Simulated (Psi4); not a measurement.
# CH4In (SMILES [CH3][InH]): UPBE/3-21G

What is the energy change on altering one bond length of CH4In at UPBE/3-21G? 

Program for the calculation: Psi4 1.11.

1 further run of the same task is left out (set aside as unsound or not needed).

**1. The structure to begin with**

CH4In: 6 atoms, total charge 0, spin state doublet. As SMILES, `[CH3][InH]`. The shape is that of a PBE0-D4/def2-TZVP optimisation.

Bond lengths: C1–In2 2.189 Å, C1–H3 1.091 Å, C1–H4 1.091 Å, C1–H5 1.091 Å, In2–H6 1.769 Å. Angles: C1–In2–H6 120.5°, In2–C1–H3 109.9°, In2–C1–H4 109.5°, In2–C1–H5 109.5°, H3–C1–H4 109.7°, H3–C1–H5 109.7°, H4–C1–H5 108.4°.

**2. Energy and gradient at UPBE/3-21G**

Contents of ch4in.py:

```python
import psi4

psi4.set_memory(1600000000)
psi4.set_num_threads(1)
psi4.set_output_file('output.dat', False)

molecule = psi4.geometry("""
0 2
C     -0.193800    -0.431900    -0.581700
In     1.078700     0.643900     0.838400
H     -1.243800    -0.290500    -0.319800
H      0.052000    -1.494800    -0.558700
H     -0.011800    -0.057300    -1.590300
H      0.361000     1.566900     2.166000
units angstrom
""")

psi4.set_options({
    'basis': '3-21G',
    'reference': 'uks',
    'scf_type': 'pk',
})

e, wfn = psi4.gradient("pbe", return_wfn=True)
print('gradient / Eh bohr^-1')
print(e.np.round(6))
print(f'energy = {wfn.energy():.10f} Eh')
for k, v in sorted(psi4.core.scalar_variables().items()):
    print(f'{k:45s} {v:18.10f}')
```

Launch:

```console
python ch4in.py
```

output.dat:

```text
Psi4 1.11 release

gradient() will perform analytic gradient computation.

   => Loading Basis Set <=

    Name: 3-21G
    Role: ORBITAL
    Keyword: BASIS

         ---------------------------------------------------------
                                   SCF
                              UKS Reference
                        1 Threads,   1525 MiB Core
         ---------------------------------------------------------

  ==> Geometry <==

    Molecular point group: c1
    Full point group: C1

    Geometry (in Angstrom), charge = 0, multiplicity = 2:

       Center              X                  Y                   Z               Mass
    ------------   -----------------  -----------------  -----------------  -----------------
         C           -1.116180231757    -0.955257822975    -1.261806318950    12.000000000000
         IN           0.156319768243     0.120542177025     0.158293681050   114.903878776000
         H           -2.166180231757    -0.813857822975    -0.999906318950     1.007825032230
         H           -0.870380231757    -2.018157822975    -1.238806318950     1.007825032230
         H           -0.934180231757    -0.580657822975    -2.270406318950     1.007825032230
         H           -0.561380231757     1.043542177025     1.485893681050     1.007825032230

  Running in c1 symmetry.

  Rotational constants: A =      3.08239  B =      0.23628  C =      0.22887 [cm^-1]
  Rotational constants: A =  92407.65240  B =   7083.36015  C =   6861.23329 [MHz]
  Nuclear repulsion =  124.907029331289692

  Charge       = 0
  Multiplicity = 2
  Electrons    = 59
  Nalpha       = 30
  Nbeta        = 29

  ==> Algorithm <==

  SCF Algorithm Type is PK.
  DIIS enabled.
  MOM disabled.
  Fractional occupation disabled.
  Guess Type is SAD.
  Energy threshold   = 1.00e-08
  Density threshold  = 1.00e-08
  Integral threshold = 1.00e-12

  ==> Primary Basis <==

  Basis Set: 3-21G
    Blend: 3-21G
    Number of shells: 26
    Number of basis functions: 50
    Number of Cartesian functions: 50
    Spherical Harmonics?: false
    Max angular momentum: 2

  ==> DFT Potential <==

   => LibXC <=

    Version 7.1.2

   => Composite Functional: PBE <=

    PBE GGA Exchange-Correlation Functional

    Deriv               =              1
    GGA                 =           TRUE
    Meta                =          FALSE

    Exchange Hybrid     =          FALSE
    MP2 Hybrid          =          FALSE

   => Exchange Functionals <=

    1.0000     XC_GGA_X_PBE

   => Correlation Functionals <=

    1.0000     XC_GGA_C_PBE

   => LibXC Density Thresholds  <==

    XC_GGA_C_PBE:  1.00E-12
    XC_GGA_X_PBE:  1.00E-15

   => Molecular Quadrature <=

    Radial Scheme          =       TREUTLER
    Pruning Scheme         =           NONE
    Nuclear Scheme         =       TREUTLER

    Blocking Scheme        =         OCTREE
    BS radius alpha        =              1
    Pruning alpha          =              1
    Radial Points          =             75
    Spherical Points       =            302
    Total Points           =         130395
    Total Blocks           =           1058
    Max Points             =            256
    Max Functions          =             49
    Weights Tolerance      =       1.00E-15

  ==> Integral Setup <==

  Using in-core PK algorithm.
   Calculation information:
      Number of atoms:                   6
      Number of AO shells:              26
      Number of primitives:             54
      Number of atomic orbitals:        50
      Number of basis functions:        50

      Integral cutoff                 1.00e-12
      Number of threads:                 1

  Performing in-core PK
  Using 1626900 doubles for integral storage.
  We computed 56546 shell quartets total.
  Whereas there are 61776 unique shell quartets.

  ==> DiskJK: Disk-Based J/K Matrices <==

    J tasked:                  Yes
    K tasked:                   No
    wK tasked:                  No
    Memory [MiB]:             1014
    Schwarz Cutoff:          1E-12

  Cached 100.0% of DFT collocation blocks in 0.127 [GiB].

  Minimum eigenvalue in the overlap matrix is 1.2733474331E-03.
  Reciprocal condition number of the overlap matrix is 2.9074532673E-04.
    Using symmetric orthogonalization.

  ==> Pre-Iterations <==

  SCF Guess: Superposition of Atomic Densities via on-the-fly atomic UHF (no occupation information).

   -------------------------
    Irrep   Nso     Nmo
   -------------------------
     A         50      50
   -------------------------
    Total      50      50
   -------------------------

  ==> Iterations <==

                        Total Energy        Delta E     RMS |[F,P]|

   @UKS iter SAD: -5753.19304982269114   -5.75319e+03   0.00000e+00
   @UKS iter   1: -5756.72439847688020   -3.53135e+00   1.87743e-02 ADIIS/DIIS
   @UKS iter   2: -5756.58945011403102    1.34948e-01   1.82201e-02 ADIIS/DIIS
   @UKS iter   3: -5757.10727842901542   -5.17828e-01   8.48326e-03 ADIIS/DIIS
   @UKS iter   4: -5757.21658742001910   -1.09309e-01   1.10686e-03 ADIIS/DIIS
   @UKS iter   5: -5757.21872389999044   -2.13648e-03   4.22071e-04 ADIIS/DIIS
   @UKS iter   6: -5757.21925977015144   -5.35870e-04   6.88861e-05 DIIS
   @UKS iter   7: -5757.21927383034290   -1.40602e-05   2.49762e-05 DIIS
   @UKS iter   8: -5757.21927530468020   -1.47434e-06   2.35882e-06 DIIS
   @UKS iter   9: -5757.21927533537291   -3.06927e-08   3.72358e-07 DIIS
   @UKS iter  10: -5757.21927533585040   -4.77485e-10   1.75823e-07 DIIS
   @UKS iter  11: -5757.21927533593134   -8.09450e-11   2.12599e-08 DIIS
   @UKS iter  12: -5757.21927533593407   -2.72848e-12   6.38695e-09 DIIS
  Energy and wave function converged.

  ==> Post-Iterations <==

   Electrons on quadrature grid:
      Nalpha   =   30.0000022741 ; deviation = 2.274e-06
      Nbeta    =   29.0000020839 ; deviation = 2.084e-06
      Ntotal   =   59.0000043581 ; deviation = 4.358e-06

   @Spin Contamination Metric:   6.031025705E-04
   @S^2 Expected:                7.500000000E-01
   @S^2 Observed:                7.506031026E-01
   @S   Expected:                5.000000000E-01
   @S   Observed:                5.000000000E-01

    Orbital Energies [Eh]
    ---------------------

    Alpha Occupied:

       1A   -979.036538     2A   -143.523779     3A   -133.567543
       4A   -133.566927     5A   -133.566562     6A    -27.171476
       7A    -23.029348     8A    -23.025838     9A    -23.023941
      10A    -15.988479    11A    -15.987443    12A    -15.986200
      13A    -15.985270    14A    -15.984361    15A     -9.815618
      16A     -4.056790    17A     -2.722940    18A     -2.714722
      19A     -2.711071    20A     -0.718861    21A     -0.713823
      22A     -0.712807    23A     -0.711057    24A     -0.707164
      25A     -0.602091    26A     -0.349281    27A     -0.346533
      28A     -0.333924    29A     -0.233556    30A     -0.142785

    Alpha Virtual:

      31A     -0.082712    32A      0.011745    33A      0.061923
      34A      0.107903    35A      0.140320    36A      0.141616
      37A      0.181549    38A      0.201575    39A      0.203304
      40A      0.269030    41A      0.697004    42A      0.723241
      43A      0.765230    44A      0.997663    45A      1.005292
      46A      1.009471    47A      1.053187    48A      1.615415
      49A      2.101893    50A    196.056268

    Beta Occupied:

       1A   -979.036154     2A   -143.523489     3A   -133.567341
       4A   -133.566472     5A   -133.566102     6A    -27.171067
       7A    -23.028882     8A    -23.025034     9A    -23.023708
      10A    -15.987998    11A    -15.986792    12A    -15.985970
      13A    -15.984808    14A    -15.983848    15A     -9.813611
      16A     -4.055418    17A     -2.721630    18A     -2.712649
      19A     -2.710053    20A     -0.716382    21A     -0.710300
      22A     -0.709246    23A     -0.709122    24A     -0.703577
      25A     -0.598008    26A     -0.346277    27A     -0.345010
      28A     -0.320835    29A     -0.221254

    Beta Virtual:

      30A     -0.105759    31A     -0.068889    32A      0.022202
      33A      0.078102    34A      0.118714    35A      0.146302
      36A      0.149394    37A      0.192210    38A      0.210714
      39A      0.220380    40A      0.278947    41A      0.699329
      42A      0.727213    43A      0.773441    44A      1.003964
      45A      1.006116    46A      1.011151    47A      1.067966
      48A      1.621820    49A      2.110917    50A    196.056833

    Final Occupation by Irrep:
              A
    DOCC [    29 ]
    SOCC [     1 ]
    NA   [    30 ]
    NB   [    29 ]

  @UKS Final Energy: -5757.21927533593407

   => Energetics <=

    Nuclear Repulsion Energy =            124.9070293312896922
    One-Electron Energy =               -8197.5581278182216920
    Two-Electron Energy =                2477.7188791206717724
    DFT Exchange-Correlation Energy =    -162.2870559696736166
    Empirical Dispersion Energy =           0.0000000000000000
    VV10 Nonlocal Energy =                  0.0000000000000000
    Total Energy =                      -5757.2192753359340713

  UHF NO Occupations:
  HONO-2 :   28  A 1.9999679
  HONO-1 :   29  A 1.9997957
  HONO-0 :   30  A 1.0000000
  LUNO+0 :   31  A 0.0002043
  LUNO+1 :   32  A 0.0000321
  LUNO+2 :   33  A 0.0000241
  LUNO+3 :   34  A 0.0000225

Computation Completed

Properties will be evaluated at   0.000000,   0.000000,   0.000000 [a0]

Properties computed using the SCF density matrix

 Multipole Moments:

 ------------------------------------------------------------------------------------
     Multipole            Electronic (a.u.)      Nuclear  (a.u.)        Total (a.u.)
 ------------------------------------------------------------------------------------

 L = 1.  Multiply by 2.5417464519 to convert [e a0] to [Debye]
 Dipole X            :          6.6131491           -6.7454410           -0.1322919
 Dipole Y            :          3.9753324           -4.1462699           -0.1709375
 Dipole Z            :          5.1325198           -5.3624245           -0.2299047
 Magnitude           :                                                    0.3155582

 ------------------------------------------------------------------------------------

	total time  =          3 seconds =       0.05 minutes

         ------------------------------------------------------------
                                   SCF GRAD
         ------------------------------------------------------------

  ==> Geometry <==

    Molecular point group: c1
    Full point group: C1

    Geometry (in Angstrom), charge = 0, multiplicity = 2:

       Center              X                  Y                   Z               Mass
    ------------   -----------------  -----------------  -----------------  -----------------
         C           -1.116180231757    -0.955257822975    -1.261806318950    12.000000000000
         IN           0.156319768243     0.120542177025     0.158293681050   114.903878776000
         H           -2.166180231757    -0.813857822975    -0.999906318950     1.007825032230
         H           -0.870380231757    -2.018157822975    -1.238806318950     1.007825032230
         H           -0.934180231757    -0.580657822975    -2.270406318950     1.007825032230
         H           -0.561380231757     1.043542177025     1.485893681050     1.007825032230

  Nuclear repulsion =  124.907029331289692

  ==> Basis Set <==

  Basis Set: 3-21G
    Blend: 3-21G
    Number of shells: 26
    Number of basis functions: 50
    Number of Cartesian functions: 50
    Spherical Harmonics?: false
    Max angular momentum: 2

  ==> DirectJKGrad: Integral-Direct SCF Gradients <==

    Gradient:                    1
    J tasked:                  Yes
    K tasked:                   No
    wK tasked:                  No
    Integrals threads:           1
    Schwarz Cutoff:          1E-12

  ==> DFT Potential <==

   => LibXC <=

    Version 7.1.2

   => Composite Functional: PBE <=

    PBE GGA Exchange-Correlation Functional

    Deriv               =              1
    GGA                 =           TRUE
    Meta                =          FALSE

    Exchange Hybrid     =          FALSE
    MP2 Hybrid          =          FALSE

   => Exchange Functionals <=

    1.0000     XC_GGA_X_PBE

   => Correlation Functionals <=

    1.0000     XC_GGA_C_PBE

   => LibXC Density Thresholds  <==

    XC_GGA_C_PBE:  1.00E-12
    XC_GGA_X_PBE:  1.00E-15

   => Molecular Quadrature <=

    Radial Scheme          =       TREUTLER
    Pruning Scheme         =           NONE
    Nuclear Scheme         =       TREUTLER

    Blocking Scheme        =         OCTREE
    BS radius alpha        =              1
    Pruning alpha          =              1
    Radial Points          =             75
    Spherical Points       =            302
    Total Points           =         130395
    Total Blocks           =           1058
    Max Points             =            256
    Max Functions          =             49
    Weights Tolerance      =       1.00E-15

  -Total Gradient:
     Atom            X                  Y                   Z
    ------   -----------------  -----------------  -----------------
       1       -0.001934962000    -0.002406995394    -0.003232318310
       2       -0.007428312376     0.003296847946     0.005033730082
       3        0.007750150226    -0.000734133070    -0.001504449879
       4       -0.001661339541     0.007773186522     0.000265750262
       5       -0.001213653775    -0.002320063725     0.007511821420
       6        0.004460449597    -0.005631532499    -0.008104598049

	total time  =          0 seconds =       0.00 minutes
```

On the terminal:

```text
gradient / Eh bohr^-1
[[-0.001935 -0.002407 -0.003232]
 [-0.007428  0.003297  0.005034]
 [ 0.00775  -0.000734 -0.001504]
 [-0.001661  0.007773  0.000266]
 [-0.001214 -0.00232   0.007512]
 [ 0.00446  -0.005632 -0.008105]]
energy = -5757.2192753359 Eh
CURRENT ENERGY                                  -5757.2192753359
CURRENT REFERENCE ENERGY                        -5757.2192753359
DD SOLVATION ENERGY                                 0.0000000000
DFT FUNCTIONAL TOTAL ENERGY                     -5757.2192753359
DFT TOTAL ENERGY                                -5757.2192753359
DFT VV10 ENERGY                                     0.0000000000
DFT XC ENERGY                                    -162.2870559697
GRID ELECTRONS ALPHA                               30.0000022741
GRID ELECTRONS BETA                                29.0000020839
GRID ELECTRONS TOTAL                               59.0000043581
NUCLEAR REPULSION ENERGY                          124.9070293313
ONE-ELECTRON ENERGY                             -8197.5581278182
PCM POLARIZATION ENERGY                             0.0000000000
PE ENERGY                                           0.0000000000
SCF ITERATION ENERGY                            -5757.2192753359
SCF ITERATIONS                                     12.0000000000
SCF TOTAL ENERGY                                -5757.2192753359
TWO-ELECTRON ENERGY                              2477.7188791207
XC GRID RADIAL POINTS                              75.0000000000
XC GRID SPHERICAL POINTS                          302.0000000000
XC GRID TOTAL POINTS                           130395.0000000000
```

Run time: 4.2 s. Hardware: 1 thread of AMD EPYC 9R45 (Zen 5), shared host; peak memory 0.34 GiB.

[end of part 1 of 2]
